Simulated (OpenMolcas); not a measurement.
# V³⁺ among point charges: CASSCF levels and susceptibility

Aim: the splitting of the states of V³⁺ in the field of 6 point charges, its lowest levels with spin-orbit coupling and its magnetic susceptibility.

The numbers are computed with OpenMolcas 26.06 (state-averaged CASSCF, spin-orbit coupling by RASSI with atomic mean-field integrals), except any that are marked as measured or tabulated.

1 further run of the same task is left out (it didn't finish).

## (1) Starting point

```
Species                           : V³⁺ (vanadium, Z = 23, 20 electrons)
Basis                             : ANO-RCC-VDZP [5s4p2d1f], 34 functions
Scalar Hamiltonian                : DKH2, point nucleus
Inactive shells                   : 1s 2s 2p 3s 3p
Active space                      : 2 electrons in 5 orbitals (3d)
Some configurations of this space : 3d²
Orbitals                          : optimised for each spin and parity, averaged over all roots
```

Outer shells as boxes (Hund's rule):

3d2
```
3d [↑ ][↑ ][  ][  ][  ]
```

The ion sits among 6 point charges of -2.2 e arranged as an octahedron (Oh), 1.75 Å from the ion. The active orbitals were held to one l.

The work runs as a chain of OpenMolcas steps in one folder; each step below is one input file. Labels, J, g values, rates, χT and fits are worked out afterwards by a script from the matrices that RASSI stores. The input lists half of the charges; inversion (Group=XYZ) makes the rest.

## (2) GATEWAY and SEWARD: basis and integrals

File a.inp:

```
&GATEWAY
Coord
1

V 0.0 0.0 0.0
Basis=ANO-RCC-VDZP
Group=XYZ
NoMove
AngMom=0.0 0.0 0.0
AMFI
XField
3 Angstrom 0
1.750000 0.000000 0.000000 -2.200000
0.000000 1.750000 0.000000 -2.200000
0.000000 0.000000 1.750000 -2.200000
&SEWARD
```

Run with:

```sh
$ OMP_NUM_THREADS=1 MOLCAS_MEM=1689 MOLCAS_PROJECT=a pymolcas a.inp > a.log
```

The log of the run:

```text
Basis set label: V.ANO-RCC...5S4P2D1F.

      Electronic valence basis set:
      ------------------
      Associated Effective Charge  23.000000 au
      Associated Actual Charge     23.000000 au
      Nuclear Model: Point charge

      Shell  nPrim  nBasis  Cartesian Spherical Contaminant
         s      21       5        X
         p      15       4        X
         d      10       2                 X
         f       6       1                 X
                  Relativistic Douglas-Kroll-Hess integrals:
                    - DKH order of Hamiltonian: 2
                    - DKH order of Properties : 0
                  Atomic mean-field integrals
```

## (3) Reference wave functions, triplets of even parity, 10 roots

File a.inp:

```
&RASSCF
FileOrb=start.orb
Symmetry=1
Spin=3
nActEl=2 0 0
Inactive=3 6
Ras2=5 0
CIRoot=10 10 1
SDav=10
CIMx=300
Iter=120 100
PrWF=0.3
OrbListing=Nothing
MaxOrb=0
SupSym
1
10 4 5 6 7 8 11 12 13 14 15
0
>>> COPY $Project.JobIph JOB001
```

Run with:

```sh
$ OMP_NUM_THREADS=1 MOLCAS_MEM=1689 MOLCAS_PROJECT=a pymolcas a.inp > a.log
```

start.orb holds the contracted functions of the basis, ordered by shell, or the orbitals of the step before.

The log of the run (excerpt; [...] marks lines left out):

```text
[...]
      Number of active orbitals                  5
[...]
      Spin quantum number                      1.0
[...]
      Active orbitals                            5   0
[...]
      Number of CSFs                            10
      Number of root(s) required                10
[...]
      Convergence after  8 iterations
[...]
      Natural orbitals and occupation numbers for root  1
      sym 1:   0.059331   0.940669  -0.000000   0.940669   0.059331
      Natural orbitals and occupation numbers for root  2
      sym 1:   0.977520   0.977520   0.022480   0.022480  -0.000000
      Natural orbitals and occupation numbers for root  3
      sym 1:   0.980103   0.019897   0.000000   0.980103   0.019897
::    RASSCF root number  1 Total energy:   -958.40200317
::    RASSCF root number  2 Total energy:   -958.40200317
::    RASSCF root number  3 Total energy:   -958.40200317
[...]
::    RASSCF root number  7 Total energy:   -958.29930229
::    RASSCF root number  8 Total energy:   -958.29017673
::    RASSCF root number  9 Total energy:   -958.29017673
::    RASSCF root number 10 Total energy:   -958.29017673
```

## (4) CASSCF: singlets of even parity, 15 roots

File a.inp:

```
&RASSCF
FileOrb=start.orb
Symmetry=1
Spin=1
nActEl=2 0 0
Inactive=3 6
Ras2=5 0
CIRoot=15 15 1
SDav=15
CIMx=300
Iter=120 100
PrWF=0.3
OrbListing=Nothing
MaxOrb=0
SupSym
1
10 4 5 6 7 8 11 12 13 14 15
0
>>> COPY $Project.JobIph JOB002
```

Run with:

```sh
$ OMP_NUM_THREADS=1 MOLCAS_MEM=1689 MOLCAS_PROJECT=a pymolcas a.inp > a.log
```

The log of the run (excerpt; [...] marks lines left out):

```text
[...]
      Number of active orbitals                  5
[...]
      Spin quantum number                      0.0
[...]
      Active orbitals                            5   0
[...]
      Number of CSFs                            15
      Number of root(s) required                15
[...]
      Convergence after  7 iterations
[...]
      Natural orbitals and occupation numbers for root  1
      sym 1:   0.925885   0.072739   0.000000   0.071582   0.929794
      Natural orbitals and occupation numbers for root  2
      sym 1:   0.000013   0.076111   0.049821   0.984543   0.889512
      Natural orbitals and occupation numbers for root  3
      sym 1:   0.927308   0.064902   0.000001   0.948811   0.058978
::    RASSCF root number  1 Total energy:   -958.33811686
::    RASSCF root number  2 Total energy:   -958.33811686
::    RASSCF root number  3 Total energy:   -958.33811686
[...]
::    RASSCF root number 12 Total energy:   -958.26303272
::    RASSCF root number 13 Total energy:   -958.21628933
::    RASSCF root number 14 Total energy:   -958.21628933
::    RASSCF root number 15 Total energy:   -958.10710199
```

## (5) State interaction with spin-orbit coupling

File a.inp:

```
&RASSI
NrOfJobIphs=2 10 15
1 2 3 4 5 6 7 8 9 10
1 2 3 4 5 6 7 8 9 10 11 12 13 14 15
IphNames
JOB001
JOB002
EJob
SpinOrbit
DIPRint=1.0
SOCoupling=1000.0
Subsets=2
Property=9
'ANGMOM' 1 'ANGMOM' 2 'ANGMOM' 3 'MLTPL  1' 1 'MLTPL  1' 2 'MLTPL  1' 3
'AMFI' 1 'AMFI' 2 'AMFI' 3
SOProperty=3
'ANGMOM' 1 'ANGMOM' 2 'ANGMOM' 3
```

Run with:

```sh
$ OMP_NUM_THREADS=1 MOLCAS_MEM=1689 MOLCAS_PROJECT=a pymolcas a.inp > a.log
```

The log of the run:

```text
SPIN-FREE ENERGIES:
  (Shifted by EMIN (a.u.) =       -958.4020031736)

 SF State       Relative EMIN(au)   Rel lowest level(eV)    D:o, cm**(-1)      L_eff

     1             0.0000000000        0.0000000000              0.0000         2.9
     2             0.0000000000        0.0000000000              0.0000         2.9
     3             0.0000000000        0.0000000000              0.0000         2.9
     4             0.0462068126        1.2573514247          10141.2232         3.0
     5             0.0462068126        1.2573514247          10141.2232         3.0
     6             0.0462068126        1.2573514247          10141.2232         3.0
    11             0.0638863143        1.7384351738          14021.4253         2.7
    12             0.0638863143        1.7384351738          14021.4253         2.7
    13             0.0638863143        1.7384351738          14021.4253         2.7
    14             0.0660171626        1.7964185104          14489.0924         3.0
    15             0.0660171626        1.7964185104          14489.0924         3.0
     7             0.1027008804        2.7946333231          22540.2379         3.0
     9             0.1118264468        3.0429526358          24543.0682         1.1
    10             0.1118264468        3.0429526358          24543.0682         1.1
     8             0.1118264468        3.0429526358          24543.0682         1.1
    16             0.1243607364        3.3840280330          27294.0268         3.5
    17             0.1243607364        3.3840280330          27294.0268         3.5
    18             0.1243607364        3.3840280330          27294.0268         3.5
    19             0.1248149965        3.3963890785          27393.7253         3.5
    20             0.1389704564        3.7815787667          30500.4897         3.9
    21             0.1389704564        3.7815787667          30500.4897         3.9
    22             0.1389704564        3.7815787667          30500.4897         3.9
    23             0.1857138429        5.0535311112          40759.4772         3.2
    24             0.1857138429        5.0535311112          40759.4772         3.2
    25             0.2949011849        8.0246700455          64723.3288         1.5
     Dipole printing threshold changed to   1.00000000E+00
Eigenvalues of complex Hamiltonian:
   -----------------------------------
  (Shifted by EMIN (a.u.) =       -958.4020031736)

 SO State       Relative EMIN(au)   Rel lowest level(eV)    D:o, cm**(-1)     J-value

     1            -0.0006995947        0.0000000000              0.0000         2.2
     2            -0.0006995947        0.0000000000              0.0000         2.1
     3            -0.0006638731        0.0009720334              7.8400         2.1
     4            -0.0006638731        0.0009720334              7.8400         2.2
     5            -0.0006638731        0.0009720334              7.8400         2.2
     6             0.0006110738        0.0356651060            287.6585         2.2
     7             0.0006110738        0.0356651060            287.6585         3.1
     8             0.0006110738        0.0356651060            287.6585         3.1
     9             0.0012568169        0.0532366708            429.3827         3.1
    10             0.0457701419        1.2645059497          10198.9283         2.3
    11             0.0458959054        1.2679281492          10226.5302         2.4
    12             0.0458959054        1.2679281492          10226.5302         2.4
    13             0.0458959054        1.2679281492          10226.5302         2.5
    14             0.0464393816        1.2827168910          10345.8094         2.8
    15             0.0464393816        1.2827168910          10345.8094         2.8
    16             0.0464393816        1.2827168910          10345.8094         2.5
    17             0.0464654755        1.2834269409          10351.5364         2.9
    18             0.0464654755        1.2834269409          10351.5364         2.5
    19             0.0639491895        1.7591830372          14188.7681         2.2
    20             0.0639491895        1.7591830372          14188.7681         2.2
    21             0.0639491895        1.7591830372          14188.7681         2.0
    22             0.0659974691        1.8149195630          14638.3135         2.4
    23             0.0659974691        1.8149195630          14638.3135         2.4
    24             0.1026968917        2.8135617256          22692.9057         2.5
    25             0.1026968917        2.8135617256          22692.9057         2.7
    26             0.1026968917        2.8135617256          22692.9057         2.5
    27             0.1109340518        3.0377062720          24500.7534         0.4
    28             0.1114121310        3.0507154697          24605.6797         0.8
    29             0.1114121310        3.0507154697          24605.6797         1.1
    30             0.1114121310        3.0507154697          24605.6797         0.8
    31             0.1122362386        3.0731405798          24786.5504         1.8
    32             0.1122362386        3.0731405798          24786.5504         1.1
    33             0.1122362386        3.0731405798          24786.5504         1.8
    34             0.1122649674        3.0739223312          24792.8556         2.0
    35             0.1122649674        3.0739223312          24792.8556         1.1
    36             0.1244301677        3.4049542932          27462.8085         2.6
    37             0.1244301677        3.4049542932          27462.8085         2.9
    38             0.1244301677        3.4049542932          27462.8085         2.7
    39             0.1248628152        3.4167272320          27557.7636         2.8
    40             0.1389778001        3.8008155385          30655.6447         3.7
    41             0.1389778001        3.8008155385          30655.6447         1.6
Weights of the five most important spin-orbit-free states for each spin-orbit state.

 SO State  Total energy (au)           Spin-free states, spin, and weights
 -------------------------------------------------------------------------------------------------------
    1        -0.000700       1 1.0  0.6171    2 1.0  0.2180    3 1.0  0.1636    4 1.0  0.0006    5 1.0  0.0004
    2        -0.000700       3 1.0  0.5022    2 1.0  0.4478    1 1.0  0.0487    6 1.0  0.0007    5 1.0  0.0003
    3        -0.000664       3 1.0  0.5205    2 1.0  0.4386    1 1.0  0.0403    4 1.0  0.0002    5 1.0  0.0002
    4        -0.000664       1 1.0  0.4857    3 1.0  0.2726    2 1.0  0.2412    6 1.0  0.0002    4 1.0  0.0001
    5        -0.000664       1 1.0  0.4735    2 1.0  0.3197    3 1.0  0.2063    6 1.0  0.0002    5 1.0  0.0001
    6         0.000611       3 1.0  0.4867    2 1.0  0.4847    1 1.0  0.0282    4 1.0  0.0002    5 1.0  0.0002
    7         0.000611       3 1.0  0.4963    1 1.0  0.4863    2 1.0  0.0170    6 1.0  0.0002    5 1.0  0.0001
    8         0.000611       2 1.0  0.4978    1 1.0  0.4851    3 1.0  0.0167    6 1.0  0.0002    4 1.0  0.0001
    9         0.001257       2 1.0  0.3333    1 1.0  0.3333    3 1.0  0.3333   19 0.0  0.0001    9 1.0  0.0000
   10         0.045770       4 1.0  0.3333    6 1.0  0.3333    5 1.0  0.3333   12 0.0  0.0000   13 0.0  0.0000
   11         0.045896       6 1.0  0.4972    5 1.0  0.4941    4 1.0  0.0035   12 0.0  0.0024   13 0.0  0.0019
   12         0.045896       4 1.0  0.4940    6 1.0  0.4932    5 1.0  0.0075   13 0.0  0.0023   12 0.0  0.0019
```

These steps took 6.6 s in all on 1 thread of Intel Xeon Platinum 8375C at 2.90GHz (Ice Lake), shared host.

Spin-free states, with their symmetry labels:

```csv
state,degeneracy,E (cm-1),free-ion L (%)
3T1,3,0,F (96)
3T2,3,10141,F (100)
1T2,3,14021,D (69)
1E,2,14489,D (56)
3A2,1,22540,F (100)
3T1,3,24543,P (96)
1T2,3,27294,G (69)
1A1,1,27394,G (82)
1T1,3,30500,G (100)
1E,2,40759,G (56)
1A1,1,64723,S (82)
```

With spin-orbit coupling:

```csv
E (cm-1),Degeneracy,Label,2S+1
0.0,2,E,3
7.8,3,T2,3
287.7,3,T1,3
429.4,1,A1,3
10199,1,A2,3
10227,3,T2,3
10346,3,T1,3
10352,2,E,3
14189,3,T2,1
14638,2,E,1
22693,3,T2,3
24501,1,A1,3
24606,3,T1,3
24787,3,T2,3
24793,2,E,3
27463,3,T2,1
27558,1,A1,1
30656,3,T1,1
40918,2,E,1
64882,1,A1,1
```

Powder χT (cm³ K/mol): 0.03 at 2 K, 0.06 at 5 K, 0.09 at 10 K, 0.13 at 20 K, 0.24 at 50 K, 0.41 at 100 K, 0.57 at 150 K, 0.71 at 200 K, 0.82 at 250 K, 0.91 at 300 K.

A ligand-field fit to the states below 45000 cm-1 gives 10Dq = 12627 cm-1, B = 1023 cm-1 and C = 3894 cm-1 (C/B = 3.81), with a deviation of 458 cm-1.

Orbitals of the lowest block (energies include the constant potential of the surroundings):

```csv
shell,space,energy (hartree),mean occupation,⟨r²⟩ (bohr²)
1s,inactive,-200.1852,2.000,0.00589
2s,inactive,-21.5031,2.000,0.111
2p,inactive,-17.4090,6.000,0.0916
3s,inactive,-0.4990,2.000,1.03
3p,inactive,0.7132,6.000,1.16
3d,RAS2,,2.000,1.86
```

## (6) Outcome

| quantity | value |
| --- | --- |
| method | CASSCF |
| spin-free ground state | 3T1, 3-fold in its orbital part |
| first state of the same spin within the active space | 3T2 at 10100 cm⁻¹ |
| lowest level | 2-fold E, g = 0.00, 0.00, 0.00 |
| next level | 7.8 cm⁻¹ |
| χT at 300 K | 0.91 cm³ K/mol |
| effective moment at 300 K | 2.70 μB |

In words: The spin-free ground state (3T1) comes to 96 % from free-ion F terms and keeps the highest spin of the shell. χT at 300 K is 0.91, against 1.00 cm³ K/mol for the spin alone, so spin-orbit coupling lowers it. A ligand-field fit to the states below 45000 cm-1 gives 10Dq = 12627 cm-1, B = 1023 cm-1 and C = 3894 cm-1 (C/B = 3.81), with a deviation of 458 cm-1. The field of point charges can differ much from that of real complexes. This is an electrostatic model: the charges have no orbitals.
